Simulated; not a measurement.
# TiO2: the cost of one run

All numbers are computed with an electronic-structure code through its Python package. The levels of theory stand in the script.

## 1. Starting point

Symmetry: C2/c, No. 15, monoclinic system. The conventional cell has a = 5.412 Å, b = 5.413 Å, c = 5.472 Å, α = 90.00°, β = 118.77°, γ = 90.00°. Ti (site symmetry 2) has 6 O at 1.93 to 2.00 Å as nearest neighbours. Around O (site symmetry 1) lie 3 Ti at 1.93 to 2.00 Å.

Input file tio2.vasp:

```text
TiO2
1.0
   2.70603400   -2.70665500    0.00000000
   2.70603400    2.70665500    0.00000000
  -2.63353100    0.00000000    4.79663700
Ti O
2 4
Direct
   0.13411000    0.86589000    0.25000000
   0.86589000    0.13411000    0.75000000
   0.33122100    0.08875500    0.66714900
   0.66877900    0.91124500    0.33285100
   0.91124500    0.66877900    0.83285100
   0.08875500    0.33122100    0.16714900
```

## 2. The script

File xc_tio2.py:

```python
'''One structure of TiO2 under several functionals.'''

import warnings

import dft
from ase.io import read

config = {
    'cutoff': 450,
    'filling': 'Fixed',
    'tolerance': 1e-09,
}

warnings.simplefilter('ignore', dft.DeckWarning)

atoms = read('tio2.vasp', format='vasp')
system = dft.Crystal.from_ase(atoms)

job = system.calculation()
job = job.basis(config['cutoff']).kpoints(6)
job = job.occupations(config['filling']).scf(tolerance=config['tolerance'])
job = job.forces()
job = job.stress()

rows = []
for value in ['pbesol', 'lda', 'blyp']:
    data = job.functional(value).run(threads=1, backend='cpu').report
    rows.append((value, data['free_energy_ev'] / len(data['lattice']['sites']), data['n_iterations'], sum(data['stress_gpa'][i][i] for i in range(3)) / 3, max(abs(f) for row in data['forces_ev_ang'] for f in row), data['n_kpoints']))

print('  functional   F/atom (eV)    iterations       P (GPa)  max component (eV/A)      k-points')
for row in rows:
    print(f'{str(row[0]):>12s}  {row[1]:12.5f}  {row[2]:12d}  {row[3]:12.3f}  {row[4]:20.4f}  {row[5]:12d}')
```

## 3. The run

Command:

```sh
$ python xc_tio2.py
```

Q: Estimate wall time and peak memory on 1 thread of Arm Neoverse N1, shared host.

About 48 s, with a peak of 0.52 GiB.
